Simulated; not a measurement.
# NdAg3Sb2: a trial structure relaxed, part 3 of 3

Aim: relax a trial structure of NdAg3Sb2 and see where it ends.

DFT PBE, scalar-relativistic, plane waves, PAW; 4f electrons in the core of a trivalent norm-conserving potential.

## Step 4: Relaxation on the finer mesh

The end of the coarse run is made exact in the group found at a tolerance of 0.06 Å and reduced to its primitive cell.

Contents of input.yaml:

```yaml
crystal:
  lattice:
    - [5.5535473826, 0.0, 0.0]
    - [-2.7767736913, 4.8095131145, 0.0]
    - [0.0, 0.0, 11.2455235727]
  atoms:
    - { symbol: Nd, position: [0.0, 0.0, 0.5] }
    - { symbol: Ag, position: [0.0, 0.0, 0.236499443] }
    - { symbol: Ag, position: [0.0, 0.0, 0.763500557] }
    - { symbol: Ag, position: [0.0, 0.0, 0.0] }
    - { symbol: Sb, position: [0.3333333333, 0.6666666667, 0.5] }
    - { symbol: Sb, position: [0.6666666667, 0.3333333333, 0.5] }
basis:
  ecutwfc: 660
kpoints:
  mp_grid: { grid: [12, 12, 4] }
hamiltonian:
  xc: pbe
  pseudopotentials:
    kind: paw
    paw: { Nd: "pseudopotentials/pbe/nc/lanthanide_3plus/Nd.nc.paw" }
scf:
  occupations: { method: gaussian, width: 0.1 }
output:
  forces: true
  stress: true
  eigenvalues: true
  write_density: true
  write_potential: true
  elf: true
  volumetric_format: npy
relax:
  adjacent_minimum: "off"
  f_tol: 0.01
  max_steps: 80
  cell: { stress_tol: 0.05 }
```

Started as:

```sh
$ dft run input.yaml --threads 1 --pin off --max-ram 2560MiB --backend cpu --events-out ev --progress --plain --runs-dir out
```

The log of the run:

```text
Warning: RAYON_NUM_THREADS=1 ignored (pool sized by the plan → 1); use --threads N
Nd: read from a norm-conserving record beside PAW files; such a site has no one-centre terms, and under a hybrid no exact exchange with its core (scaled_semilocal), whatever hamiltonian.pseudopotentials.frozen_core_exchange says
Engine: dft, x86_64-unknown-linux-gnu
Pseudopotentials: kind: paw
Pseudopotential: Nd, nc, valence charge 11, recommended cutoff 653.07327 eV (normal), <dir>
Pseudopotential: Ag, paw, valence charge 19, recommended cutoff 420 eV (normal), Ag.paw
Pseudopotential: Sb, paw, valence charge 15, recommended cutoff 420 eV (normal), Sb.paw
Functional definition: PBE
  parameter kappa = 0.804
  parameter beta = 0.06672455060314922
  exchange = pbe_x(kappa = kappa, mu = beta*pi^2/3)
  correlation = pbe_c(beta = beta)
Crystal: 6 atoms, lattice volume = 300.366 Å³
Basis set: ecut = 660 eV, 11513 PW (Γ), exchange–correlation on 96×96×192 points (8 copies of the dense FFT grid, shifted against one another)
Bands: 59, of which v1, the nominal top of the filled ones, is band 49 counted from 1 (48 counted from 0)
Symmetry: 24 space group operations
Space group: P6/mmm (ITA 191), of the structure as read, at distance tolerance 6.7e-5 Å
k-points: 57 of 576
Non-local potential: Nd, projectors of the file, l = 0: 2, l = 1: 2, l = 2: 2, l = 3: 1
Non-local potential: Ag, projectors of the file, l = 0: 3, l = 1: 2, l = 2: 2, l = 3: 1
Non-local potential: Sb, projectors of the file, l = 0: 2, l = 1: 2, l = 2: 2, l = 3: 2
PAW form: soft (Blöchl's): semilocal exchange-correlation on the pseudo side does not see the compensation charge
PAW one-centre angular grid: Ag, 590 points (default); XC on 64 Gauss nodes
PAW one-centre angular grid: Sb, 590 points (default); XC on 64 Gauss nodes
Initial density: superposition of atomic densities (chi_scale 0.1, normalization cell, long waves kept (reshape's long-wave potential 0.19 eV rms))
Initial wavefunctions: pseudopotential atomic-orbital guess
Functional: x = pbe(κ = 0.804, μ = 0.2195149727645171), c = pbe(β = 0.06672455060314922)
SCF iter   1: F=—  HF=-36781.136145 eV  |F-HF|=—  |Δ(HF+E_count)|=         —  Δρ=4.85e-2  dr2=4.61e1  ethr=3.10e-3  ⟨swp⟩=7.2  Hψ=13248  notcnv=0  defer=5
preconditioner: auto → LDOS  [metal: Δε(μ)=0.026 eV  Ē_g=4.858 eV  σ=0.100 eV  W_gap=0.14  n_scr=56 (ndim 8)  ℏωp=14.5 eV  f_vac=0.342  D(μ)=2.92/eV (n_scr^D=10)  β→1.0]
SCF iter   2: F=—  HF=-36781.666183 eV  |F-HF|=—  |Δ(HF+E_count)|=   5.30e-1  Δρ=3.87e-2  dr2=2.57e1  ethr=3.10e-3  ⟨swp⟩=4.8  Hψ=8342  notcnv=0  defer=140
SCF iter   3: F=—  HF=-36777.340940 eV  |F-HF|=—  |Δ(HF+E_count)|=    4.33e0  Δρ=1.72e-2  dr2=4.20e0  ethr=3.10e-3  ⟨swp⟩=3.8  Hψ=6603  notcnv=0  defer=197
SCF iter   4: F=—  HF=-36776.759400 eV  |F-HF|=—  |Δ(HF+E_count)|=   5.82e-1  Δρ=4.84e-3  dr2=1.91e-1  ethr=3.10e-3  ⟨swp⟩=3.1  Hψ=5522  notcnv=0  defer=224
SCF iter   5: F=—  HF=-36776.731488 eV  |F-HF|=—  |Δ(HF+E_count)|=   2.79e-2  Δρ=3.47e-3  dr2=3.24e-2  ethr=1.95e-4  ⟨swp⟩=2.2  Hψ=6682  notcnv=0  defer=216
SCF iter   6: F=—  HF=-36776.727063 eV  |F-HF|=—  |Δ(HF+E_count)|=   4.42e-3  Δρ=1.38e-3  dr2=2.54e-2  ethr=3.31e-5  ⟨swp⟩=2.0  Hψ=5820  notcnv=0  defer=216
SCF iter   7: F=—  HF=-36776.724060 eV  |F-HF|=—  |Δ(HF+E_count)|=   3.00e-3  Δρ=4.60e-4  dr2=6.29e-4  ethr=2.59e-5  ⟨swp⟩=2.0  Hψ=3981  notcnv=0  defer=215
SCF iter   8: F=—  HF=-36776.724111 eV  |F-HF|=—  |Δ(HF+E_count)|=   5.18e-5  Δρ=3.08e-4  dr2=2.66e-4  ethr=6.42e-7  ⟨swp⟩=2.2  Hψ=6075  notcnv=0  defer=215
SCF iter   9: F=—  HF=-36776.724037 eV  |F-HF|=—  |Δ(HF+E_count)|=   7.47e-5  Δρ=5.41e-5  dr2=9.94e-6  ethr=2.71e-7  ⟨swp⟩=2.0  Hψ=5684  notcnv=0  defer=215
SCF iter  10: F=—  HF=-36776.724152 eV  |F-HF|=—  |Δ(HF+E_count)|=   1.15e-4  Δρ=1.64e-5  dr2=2.02e-6  ethr=1.01e-8  ⟨swp⟩=2.0  Hψ=5258  notcnv=0  defer=215
SCF iter  11: F=—  HF=-36776.724152 eV  |F-HF|=—  |Δ(HF+E_count)|=   1.41e-8  Δρ=5.40e-6  dr2=2.01e-7  ethr=2.06e-9  ⟨swp⟩=2.3  Hψ=4677  notcnv=0  defer=215
SCF iter  12: F=-36776.724152 eV  HF=-36776.724152 eV  |F-HF|=5.38e-9  |Δ(HF+E_count)|=   1.50e-9  Δρ=1.80e-6  dr2=7.69e-9  ethr=1.02e-10  ⟨swp⟩=18.4  Hψ=25914  notcnv=0
SCF 1 converged in 12 iterations: F = -36776.724152 eV  dr2 = 7.69e-9
relax step   1: F+E_penalty+E_count = -36776.72415219 eV  Δ(F+E_penalty+E_count) = +0.000e0 eV  max|allowed force component| = 2.131e-3 eV/Å  Δτ_max = 0.0000 Å  P = +0.072 GPa  Ω = 300.366 Å³  (12 SCF iters, dr2 threshold 1.00e-7 eV, accepted)
Crystal: 6 atoms, lattice volume = 301.591 Å³
Basis set: ecut = 660 eV, 11549 PW (Γ), exchange–correlation on 96×96×192 points (8 copies of the dense FFT grid, shifted against one another)
Initial density: handed on by an earlier stage of this run
Initial wavefunctions: those handed on with the density
iter 1 solved again at ethr=1.68e-6 eV; its pass at ethr=3.10e-3 eV (dr2=1.64e-3 eV) is discarded
SCF iter   1: F=—  HF=-36776.724776 eV  |F-HF|=—  |Δ(HF+E_count)|=         —  Δρ=2.80e-4  dr2=1.74e-3  ethr=1.68e-6  ⟨swp⟩=3.0  Hψ=15696  notcnv=0
preconditioner: auto → LDOS  [metal: Δε(μ)=0.008 eV  Ē_g=7.747 eV  σ=0.100 eV  W_gap=0.04  n_scr=56 (ndim 8)  ℏωp=15.4 eV  f_vac=0.352  D(μ)=5.13/eV (n_scr^D=36)  β→1.0]
SCF iter   2: F=—  HF=-36776.724578 eV  |F-HF|=—  |Δ(HF+E_count)|=   1.98e-4  Δρ=1.61e-4  dr2=1.51e-4  ethr=1.68e-6  ⟨swp⟩=2.0  Hψ=3832  notcnv=0
SCF iter   3: F=—  HF=-36776.724559 eV  |F-HF|=—  |Δ(HF+E_count)|=   1.91e-5  Δρ=1.04e-4  dr2=7.32e-5  ethr=1.54e-7  ⟨swp⟩=2.2  Hψ=5644  notcnv=0
SCF iter   4: F=—  HF=-36776.724543 eV  |F-HF|=—  |Δ(HF+E_count)|=   1.60e-5  Δρ=2.84e-5  dr2=7.69e-6  ethr=7.47e-8  ⟨swp⟩=2.0  Hψ=4347  notcnv=0
SCF iter   5: F=—  HF=-36776.724633 eV  |F-HF|=—  |Δ(HF+E_count)|=   9.04e-5  Δρ=1.53e-5  dr2=8.80e-7  ethr=7.84e-9  ⟨swp⟩=2.0  Hψ=4408  notcnv=0
SCF iter   6: F=—  HF=-36776.724633 eV  |F-HF|=—  |Δ(HF+E_count)|=   1.45e-7  Δρ=4.07e-6  dr2=4.73e-8  ethr=8.98e-10  ⟨swp⟩=2.0  Hψ=5357  notcnv=0
SCF iter   7: F=-36776.724633 eV  HF=-36776.724633 eV  |F-HF|=2.55e-9  |Δ(HF+E_count)|=   1.59e-8  Δρ=1.41e-6  dr2=5.89e-9  ethr=3.88e-11  ⟨swp⟩=10.3  Hψ=22904  notcnv=0
SCF 2 converged in 7 iterations: F = -36776.724633 eV  dr2 = 5.89e-9
relax step   2: F+E_penalty+E_count = -36776.72463311 eV  Δ(F+E_penalty+E_count) = -4.809e-4 eV  max|allowed force component| = 2.321e-4 eV/Å  Δτ_max = 0.0008 Å  P = -0.013 GPa  Ω = 301.591 Å³  energy of the carried Pulay correction = -8.145e-6 eV  (7 SCF iters, dr2 threshold 3.81e-8 eV, accepted)
Initial wavefunctions: pseudopotential atomic-orbital guess (no wavefunctions were taken with the density)
iter 1 solved again at ethr=2.52e-7 eV; its pass at ethr=3.10e-3 eV (dr2=2.47e-4 eV) is discarded
SCF iter   1: F=—  HF=-36776.724366 eV  |F-HF|=—  |Δ(HF+E_count)|=         —  Δρ=1.36e-5  dr2=3.36e-8  ethr=2.52e-7  ⟨swp⟩=4.0  Hψ=22336  notcnv=0
eigensolver tolerance schedule: the retry pair's looser diagonalisation over-reported the residual by 7348.12 of it (diagonalisation noise at 1.48 of the residual, at the tolerance the schedule requests for it); recorded, not acted on — ethr = c·dr2/N_el stays at c = 1.0e-1
preconditioner: auto → LDOS  [metal: Δε(μ)=0.007 eV  Ē_g=7.745 eV  σ=0.100 eV  W_gap=0.04  n_scr=56 (ndim 8)  ℏωp=15.4 eV  f_vac=0.352  D(μ)=5.02/eV (n_scr^D=36)  β→1.0]
SCF iter   2: F=—  HF=-36776.724641 eV  |F-HF|=—  |Δ(HF+E_count)|=   2.75e-4  Δρ=2.18e-6  dr2=2.10e-8  ethr=3.43e-11  ⟨swp⟩=4.2  Hψ=9418  notcnv=0
SCF iter   3: F=—  HF=-36776.724640 eV  |F-HF|=—  |Δ(HF+E_count)|=   7.42e-7  Δρ=1.38e-6  dr2=4.22e-9  ethr=2.14e-11  ⟨swp⟩=2.0  Hψ=6037  notcnv=0
SCF iter   4: F=—  HF=-36776.724641 eV  |F-HF|=—  |Δ(HF+E_count)|=   4.81e-7  Δρ=7.99e-7  dr2=1.20e-9  ethr=4.30e-12  ⟨swp⟩=2.0  Hψ=6033  notcnv=0
SCF iter   5: F=—  HF=-36776.724641 eV  |F-HF|=—  |Δ(HF+E_count)|=   2.73e-7  Δρ=1.93e-7  dr2=1.11e-10  ethr=1.22e-12  ⟨swp⟩=2.6  Hψ=5651  notcnv=0
SCF iter   6: F=-36776.724641 eV  HF=-36776.724641 eV  |F-HF|=3.64e-11  |Δ(HF+E_count)|=   1.29e-8  Δρ=4.92e-8  dr2=1.07e-11  ethr=1.00e-12  ⟨swp⟩=9.3  Hψ=18336  notcnv=0
SCF 3 converged in 6 iterations: F = -36776.724641 eV  dr2 = 1.07e-11
relax step   3: F+E_penalty+E_count = -36776.72464103 eV  Δ(F+E_penalty+E_count) = -7.923e-6 eV  max|allowed force component| = 2.272e-4 eV/Å  Δτ_max = 0.0000 Å  P = -0.013 GPa  Ω = 301.591 Å³  stress off target by 1.32e-2 GPa  SCF on the basis re-selected at this cell (its energy is not comparable with the rows above)  (6 SCF iters)
basis re-selected at this cell: Δ(F+E_penalty+E_count) = -7.923e-6 eV, ΔP = +0.000 GPa vs the last step (what re-selecting the basis moved, of the pressure what is left beyond the Pulay correction that the steps carried, after the strain that the cell walked since its last selection, with what the two solves' SCF thresholds leave and, on support functions, any second-order correction that the steps lacked; it is no measure of the basis error at this ecutwfc). This SCF's stress stands 1.32e-2 GPa from its target on what of the cell is left free (relax.cell.stress_tol is 5.00e-2 GPa) and its largest allowed force component is 2.27e-4 eV/Å (relax.f_tol is 1.00e-2 eV/Å): within both
SCF converged after 6 iterations
Free energy (F): -36776.724641 eV
Harris-Foulkes:  -36776.724641 eV  (|F-HF|=3.64e-11)
Internal energy: -36776.699547 eV  (E = F + TS)
E sigma→0 (E₀):  -36776.712094 eV
Entropy (-TS):   -0.025094 eV (-4.182 meV/atom)
Fermi energy:    3.452947 eV
--- Per-component energies (eV) ---
  E_band       = -2091.685189
  E_kinetic    = 2238.913477
  E_local      = -18657.909851  (includes V_loc(G=0)·N_el)
  E_nonlocal   = 1020.538721
  E_hartree    = 8304.635076
  E_xc         = -1079.276427
  E_vxc        = -1067.201851  (∫ρ·V_xc dr)
  E_paw        = -20863.102554  (= ΣΔE_a)
  E_vpaw       = -2235.295939  (= ΣTr[D̂ρ^β])
  E_aug_tail   = -0.000011  (compensation charges beyond the density's cutoff)
  E_ewald      = -7740.497978
  E_smearing   = -0.025094  (= −TS)
  E_closure    = -0.000000  (closes the sum)
  Σ components = -36776.724641   (vs F -36776.724641, Δ=0.00e0)
--- Forces (eV/Å), atoms counted from 1 ---
  atom   1  Nd    -0.00000000     0.00000000     0.00000000
  atom   2  Ag    -0.00000000     0.00000000     0.00022716
  atom   3  Ag     0.00000000     0.00000000    -0.00022716
  atom   4  Ag     0.00000000     0.00000000     0.00000000
  atom   5  Sb    -0.00000000     0.00000000    -0.00000000
  atom   6  Sb     0.00000000    -0.00000000     0.00000000
  max |Σ_I F_I| component: 1.85e-17 eV/Å
--- Stress (GPa, compression-positive) ---
       -0.013214       0.000000      -0.000000
        0.000000      -0.013214       0.000000
       -0.000000       0.000000      -0.012834
  P = ⅓ Tr σ = -0.0131 GPa (-0.131 kbar)
--- Band table (eV; the first three rows and the last of 57) ---
  k-point 0: bands = ["-87.3703", "-87.3702", "-87.0969", "-51.0230", "-51.0050", "-50.8012", "-50.8012", "-50.8010", "-50.8010", "-50.6733", "-50.5628", "-50.5628", "-34.4551", "-25.1676", "-25.1390", "-25.1390", "-25.1348", "-25.1348", "-25.1197", "-25.1162", "-25.1162", "-25.1007", "-25.1007", "-15.6794", "-15.5884", "-15.5884", "-6.7362", "-3.1903", "-1.1503", "-0.3041", "-0.3041", "-0.0056", "-0.0056", "-0.0056", "0.1331", "0.1331", "0.4189", "0.4189", "0.4311", "0.4311", "0.6752", "0.6752", "0.8528", "0.8528", "0.9324", "1.1717", "1.9133", "3.5792", "3.8037", "4.5403", "4.5403", "4.8321", "5.2826", "5.2826", "8.1146", "8.1475", "8.2642", "8.2642", "8.9109"]
  k-point 1: bands = ["-87.3703", "-87.3702", "-87.0969", "-51.0230", "-51.0049", "-50.8012", "-50.8012", "-50.8010", "-50.8010", "-50.6733", "-50.5628", "-50.5628", "-34.4551", "-25.1676", "-25.1390", "-25.1390", "-25.1348", "-25.1348", "-25.1197", "-25.1162", "-25.1162", "-25.1007", "-25.1007", "-15.6794", "-15.5884", "-15.5884", "-6.7362", "-3.1903", "-1.0838", "-0.2884", "-0.2884", "-0.1556", "-0.0043", "-0.0043", "0.1004", "0.1004", "0.3849", "0.3849", "0.4687", "0.4687", "0.6704", "0.6704", "0.8733", "0.8733", "0.9478", "1.1993", "2.0598", "2.9704", "4.5453", "4.5453", "4.6290", "4.8320", "5.2537", "5.2537", "7.1073", "8.3353", "8.4243", "8.4243", "8.9110"]
  k-point 2: bands = ["-87.3703", "-87.3702", "-87.0969", "-51.0231", "-51.0049", "-50.8012", "-50.8012", "-50.8010", "-50.8010", "-50.6733", "-50.5628", "-50.5628", "-34.4551", "-25.1676", "-25.1390", "-25.1390", "-25.1348", "-25.1348", "-25.1197", "-25.1162", "-25.1162", "-25.1007", "-25.1007", "-15.6794", "-15.5884", "-15.5884", "-6.7362", "-3.1903", "-0.9968", "-0.3140", "-0.2703", "-0.2703", "-0.0031", "-0.0031", "0.0665", "0.0665", "0.3691", "0.3691", "0.4886", "0.4886", "0.6651", "0.6651", "0.8926", "0.8926", "0.9476", "1.2342", "2.3768", "2.4929", "4.5506", "4.5506", "4.8319", "5.2251", "5.2251", "5.5759", "6.0372", "8.3484", "8.6647", "8.6647", "8.9111"]
  k-point 56: bands = ["-87.3703", "-87.3702", "-87.0969", "-51.0231", "-51.0049", "-50.8012", "-50.8012", "-50.8010", "-50.8010", "-50.6733", "-50.5628", "-50.5628", "-34.4545", "-25.1611", "-25.1600", "-25.1600", "-25.1418", "-25.1277", "-25.1277", "-25.1136", "-25.1018", "-25.1018", "-25.0695", "-15.6764", "-15.6283", "-15.6283", "-5.2306", "-5.2306", "-0.9943", "-0.5322", "-0.2892", "-0.2765", "-0.2765", "0.0194", "0.0194", "0.3762", "0.3762", "0.4301", "0.4301", "0.6721", "0.6721", "0.8901", "0.8901", "1.0805", "2.4089", "2.4089", "2.5891", "2.8966", "2.9678", "2.9678", "5.1631", "5.8671", "6.3087", "6.3087", "6.9520", "6.9520", "7.0268", "7.0268", "7.0321"]
--- Relaxed structure (2 steps of the walk, 2 accepted, 1 SCFs on fresh bases) ---
  F+E_penalty+E_count = -36776.72464103 eV   max|allowed force component| = 2.272e-4 eV/Å   (the final SCF, on the basis selected at the relaxed cell)
  cell:  # Å, volume = 301.5909 Å³
    - [5.566173104155446, 0.0, -1.3309016479062826e-35]
    - [-2.783086552077723, 4.820447310060303, -4.871438130722719e-36]
    - [-5.389955220799441e-35, -2.6949776103997205e-35, 11.240202039962101]
  atoms:
    - { symbol: Nd, position: [-3.619399703483286e-36, -1.6907541399896576e-34, 0.5] }
    - { symbol: Ag, position: [-2.5767729133303185e-34, 5.250236539967881e-34, 0.23656890242863582] }
    - { symbol: Ag, position: [-6.5620236629401e-34, 9.78857659994011e-35, 0.7634310975713642] }
    - { symbol: Ag, position: [1.6894701977716913e-34, -8.898705999945638e-36, 1.6068648197010565e-21] }
    - { symbol: Sb, position: [0.33333333333333326, 0.6666666666666666, 0.5] }
    - { symbol: Sb, position: [0.6666666666666667, 0.33333333333333326, 0.5] }
```

Run time: 12 min. Hardware: 1 thread of Intel Xeon at 2.50GHz (Skylake/Cascade Lake), shared host; peak memory 1.6 GiB.

The steps of the relaxation:

```csv
step,energy from step 1 (eV/cell),largest force component (eV/Å),pressure (GPa),volume (Å³)
1,0.0000,0.0021,0.07,300.37
2,-0.0005,0.0002,-0.01,301.59
3,-0.0005,0.0002,-0.01,301.59
```

Step 1 is the start. Step 3 repeats the geometry before it on a plane-wave basis chosen anew for that cell, so its energy need not be comparable with the rows above.

|  | before | after | change |
| --- | --- | --- | --- |
| a (Å) | 5.554 | 5.566 | +0.2 % |
| b (Å) | 5.554 | 5.566 | +0.2 % |
| c (Å) | 11.246 | 11.240 | 0.0 % |
| volume (Å³/atom) | 50.06 | 50.27 | +0.4 % |
| shortest distance (Å) | 2.660 | 2.659 | 0.0 % |
| space group (0.01 Å) | P6/mmm | P6/mmm | same |

The run keeps the 24 symmetry operations of the start, so it could not have lowered the symmetry.

Density in a lattice plane of the grid's cell (edges 5.57 and 11.24 Å, at 0.000 of the third edge), which holds Nd and Ag.

Ten even steps from ' ' (0.00 e/Å³) to '@' (21.19 e/Å³):
```
--..                  ..
                        
                        
++::                  ::
@@==                  ==
..                      
                        
                        
                        
                        
                        
                        
                        
..                      
@@==                  ==
++::                  ::
                        
                        
--..                  ..
@@==                  ==
```
Columns run along the first of these edges and rows up along the second, over one cell in 12 and 20 even steps from the bottom left corner. Atoms in the plane (fractional): Nd at (1.00, 0.50), Ag at (1.00, 0.24), Ag at (1.00, 0.76), Ag at (0.00, 0.00).

ELF in the same plane.

Ten even steps from ' ' (0.00) to '@' (0.88):
```
**++::....      ....::++
::::......      ......::
--::::::..      ..::::::
##**--::..      ..::--**
@@##--::..      ..::--##
++==::::          ::::==
::::::..............::::
**--..  ..::::::..  ..--
%%@@++..::------::..++@@
  **%%..--======--..%%**
%%@@++..::------::..++@@
**--..  ..::::::..  ..--
::::::..............::::
++==::::          ::::==
@@##--::..      ..::--##
##**--::..      ..::--**
--::::::..      ..::::::
::::......      ......::
**++::....      ....::++
@@##==::..      ..::==##
```
Columns run along the first of these edges and rows up along the second, over one cell in 12 and 20 even steps from the bottom left corner. Atoms in the plane (fractional): Nd at (1.00, 0.50), Ag at (1.00, 0.24), Ag at (1.00, 0.76), Ag at (0.00, 0.00).

Both are smooth fields of the valence electrons: close to the nuclei they are not physical.

The highest ELF values outside the cores: 0.61 beside Sb, off the lines to its neighbours, 1.5 Å from Sb.

## Step 5: Results

The summary covers parts 1 to 3. Changes of volume or cell count from the first structure of part 1.

```
                              quantity                                                                        value
symmetry at the end (tolerance 0.05 Å)                                                 space group P6/mmm (No. 191)
                     conventional cell  a = 5.566 Å, b = 5.566 Å, c = 11.240 Å, α = 90.00°, β = 90.00°, γ = 120.00°
                                volume                                                                50.27 Å³/atom
              energy over the elements                                                                +0.65 eV/atom
                       gap on the mesh                                                                 none (metal)
```

**Reading.** The space group P6/mmm (No. 191) is kept, and the volume per atom grows by 101.3 % from the first guess. The formation energy is positive, so the separate elements lie lower. No finished test with a distortion of lower symmetry is shown, so the end may be a saddle point. The runs treat Nd, Sb without spin-orbit coupling. The lanthanide's 4f electrons sit in the core of its potential, so it is trivalent by construction and shows no f bands or moments.

